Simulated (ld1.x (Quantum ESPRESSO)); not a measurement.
# Iridium: generating and testing a PAW potential, part 2 of 2

Aim: build the potential from the settings below, then test how well it stands in for the atom: other configurations, scattering, ghost states and the plane-wave cutoff that it needs.

ld1.x (Quantum ESPRESSO) 7.5; LDA (PW92), scalar-relativistic. Earlier steps stand in the parts before.

## (3) Configuration tests

Ir.test.in reads:

```
 &input
   title='Ir', zed=77., rel=1, dft='PW', iswitch=2,
   config='[Xe] 4f14 5d7 6s2 6p0'
 /
 &test
   file_pseudo='Ir.UPF', nconf=10,
   configts(1)='5s2 5p6 5d7 6s2 6p0',
   configts(2)='5s2 5p6 5d7 6s1 6p0',
   configts(3)='5s2 5p6 5d7 6s0 6p0',
   configts(4)='5s2 5p6 5d6 6s0 6p0',
   configts(5)='5s2 5p6 5d7 6s0 6p2',
   configts(6)='5s2 5p6 5d7 6s1 6p1',
   configts(7)='5s2 5p6 5d8 6s1 6p0',
   configts(8)='5s2 5p6 5d5 6s0 6p0',
   configts(9)='5s2 5p6 5d7 6s2 6p0', lsdts(9)=1,
   configts(10)='5s2 5p6 5d7 6s1 6p0', lsdts(10)=1
 /
```

The run is started by

```console
$ ld1.x < Ir.test.in > Ir.test.out
```

Ir.test.out, the pseudopotential blocks:

```text
     ---------------------- Testing the pseudopotential ----------------------

     Ir
     scalar relativistic calculation

     atomic number is 77.00   valence charge is 17.00
     dft =SLA  PW   NOGX NOGC   lsd =0 sic =0 latt =0  beta=0.20 tr2=1.0E-14
     mesh =1277 r(mesh) = 100.10249 xmin = -7.00 dx = 0.01250

     n l     nl             e AE (Ry)        e PS (Ry)    De AE-PS (Ry)
     1 0     5S   1( 2.00)       -7.22475       -7.22473       -0.00002
     2 1     5P   1( 6.00)       -4.03688       -4.03699        0.00011
     3 2     5D   1( 7.00)       -0.54062       -0.54072        0.00009
     2 0     6S   1( 2.00)       -0.48393       -0.48391       -0.00002
     3 1     6P   1( 0.00)       -0.09895       -0.09890       -0.00004

     eps = 5.0E-15  iter = 14

     Etot =  -35634.989436 Ry,  -17817.494718 Ha, -484838.730706 eV
     Etotps =  -852.998255 Ry,    -426.499128 Ha,  -11605.632494 eV

     Ekin =     370.516825 Ry,     185.258413 Ha,    5041.138219 eV
     Encl =    -725.128895 Ry,    -362.564447 Ha,   -9865.881213 eV
     Ehrt =     173.630837 Ry,      86.815419 Ha,    2362.367889 eV
     Ecxc =    -672.017023 Ry,    -336.008512 Ha,   -9143.257388 eV
     (Ecc =    -113.888601 Ry,     -56.944301 Ha,   -1549.533358 eV)

     ---------------------- End of pseudopotential test ----------------------
```

9 tests gave no usable energy difference (5s2 5p6 5d7 6s1 6p0; 5s2 5p6 5d7 6s0 6p0; 5s2 5p6 5d6 6s0 6p0; 5s2 5p6 5d7 6s0 6p2; others); the test run stopped with "negative rho".

## (4) Logarithmic derivatives

Taken from the files of the generation run. The phase is arctan(r·u′/u) with u = r·R, unwrapped, with energies in Ry. A pole is an energy at which the radial function vanishes at the test radius. The pseudo phase is shifted by a multiple of π to meet the all-electron one at the reference energy. Levels narrower than the energy grid can be missing from the poles. The last column is the largest difference on the grid between −1 and +1 Ry.

```tsv
channel	radius (bohr)	reference (Ry)	poles AE	poles PS	window around the reference with phases within 0.05 rad (Ry)	largest difference near zero (rad)
s	3.00	-0.48	-7.22, 0.67	-7.22, 0.67	below 3.4	0.000
p	3.00	-0.10	-4.01, 1.98	-4.01, 1.95	below 3.8	0.002
d	3.00	-0.54	-0.34, 4.28	-0.34, 3.67	below 1.6	0.003
```

Phases (rad) along the scan:

```
E (Ry)    d AE    d PS    s AE    s PS
 -9.00   1.460   1.459   1.455   1.455
 -8.52   1.457   1.456   1.451   1.451
 -8.04   1.453   1.453   1.447   1.447
 -7.56   1.450   1.449   1.442   1.442
 -7.08   1.446   1.445  -1.701  -1.701
 -6.60   1.441   1.440  -1.708  -1.708
 -6.12   1.436   1.435  -1.715  -1.715
 -5.64   1.430   1.430  -1.722  -1.722
 -5.16   1.424   1.423  -1.730  -1.730
 -4.68   1.416   1.415  -1.740  -1.740
 -4.20   1.408   1.407  -1.752  -1.752
 -3.72   1.397   1.396  -1.768  -1.768
 -3.24   1.384   1.383  -1.787  -1.787
 -2.76   1.367   1.366  -1.815  -1.815
 -2.28   1.344   1.342  -1.855  -1.855
 -1.80   1.308   1.307  -1.925  -1.925
 -1.32   1.239   1.237  -2.080  -2.080
 -0.84   0.929   0.926  -2.655  -2.655
 -0.36  -1.549  -1.549  -4.142  -4.142
  0.12  -1.780  -1.780  -4.561  -4.561
  0.60  -1.915  -1.915  -4.698  -4.698
  1.08  -2.142  -2.143  -4.777  -4.777
  1.56  -2.817  -2.853  -4.842  -4.843
  2.04  -3.977  -4.049  -4.915  -4.916
  2.52  -4.395  -4.447  -5.022  -5.025
  3.00  -4.550  -4.599  -5.248  -5.260
  3.48  -4.631  -4.685  -5.985  -6.042
  3.96  -4.684  -4.752  -7.139  -7.177
  4.44  -4.726  -4.820  -7.515  -7.530
  4.92  -4.763  -4.910  -7.654  -7.664
```

## (5) Cutoff and ghost test in a Bessel basis

This step uses the generator's waves and projectors in a separate script. Basis: spherical Bessel functions vanishing at 20 bohr, q² up to the cutoff; potential fixed at the reference.

All-electron valence levels (Ry): 5s -7.2248, 6s -0.4839, 5p -4.0369, 6p -0.0989, 5d -0.5406. The lowest levels of each channel (Ry) by cutoff; the last column sums, over occupied levels, occupation times the distance from the level at 400 Ry. A positive value at high cutoff is not a bound level.

```
cutoff (Ry)     s #1     s #2     p #1     p #2     d #1    f #1  Σ f·Δε (mRy)
          8  -6.6001  -0.3511  -3.8927  -0.0381  -0.5202  0.1149        2523.2
         10  -6.8549  -0.3849  -3.9743  -0.0437  -0.5344  0.1149        1357.3
         15  -7.1229  -0.4330  -4.0323  -0.0553  -0.5403  0.1149         335.4
         18  -7.1970  -0.4558  -4.0357  -0.0620  -0.5404  0.1149         120.7
         25  -7.2222  -0.4732  -4.0364  -0.0908  -0.5406  0.1149          29.7
         30  -7.2240  -0.4795  -4.0367  -0.0978  -0.5406  0.1149          11.6
         35  -7.2240  -0.4824  -4.0368  -0.0981  -0.5406  0.1149           5.1
         40  -7.2243  -0.4835  -4.0368  -0.0984  -0.5406  0.1149           2.2
         45  -7.2245  -0.4838  -4.0369  -0.0988  -0.5406  0.1149           1.1
         50  -7.2247  -0.4839  -4.0369  -0.0988  -0.5406  0.1149           0.5
         55  -7.2247  -0.4839  -4.0369  -0.0988  -0.5406  0.1149           0.4
         60  -7.2247  -0.4839  -4.0369  -0.0989  -0.5406  0.1149           0.4
        400  -7.2248  -0.4839  -4.0369  -0.0989  -0.5406  0.1149           0.0
```

The sum stays within 10 mRy from 35 Ry and within 1 mRy from 50 Ry. The sum leaves out empty levels, which can need more. Ghost test: no level below the all-electron spectrum of its channel (s, p, d, f tested).

## (6) Outcome

What follows sums up all 2 parts.

| quantity | value |
| --- | --- |
| cutoffs for 10 and 1 mRy, occupied levels | 35 Ry and 50 Ry |
| bound ghosts | none found |
| configuration tests | no usable energy difference |
| largest phase difference near zero energy, channels read | 0.003 rad |
| lowest eigenvalue of the overlap (Bessel basis) | 0.087 (p) |

In words: The test run broke off, so later configurations gave nothing; no test gave an energy difference. It counts as soft on the atom at that tolerance, with 35 Ry needed at the looser tolerance. The slowest occupied level is 6s: taken alone it needs 40 Ry to come within 1 mRy, against 30 Ry for 5s. The Bessel-basis test finds no level below the valence levels. Near zero energy the phases of the channels with partial waves agree within 0.003 rad. These are tests on the free atom; a crystal test is still owed.

Cost: the run behind this needed 1.9 s (wall time) on one thread of Arm Neoverse N1. The machine was shared with other jobs, which can slow a run.
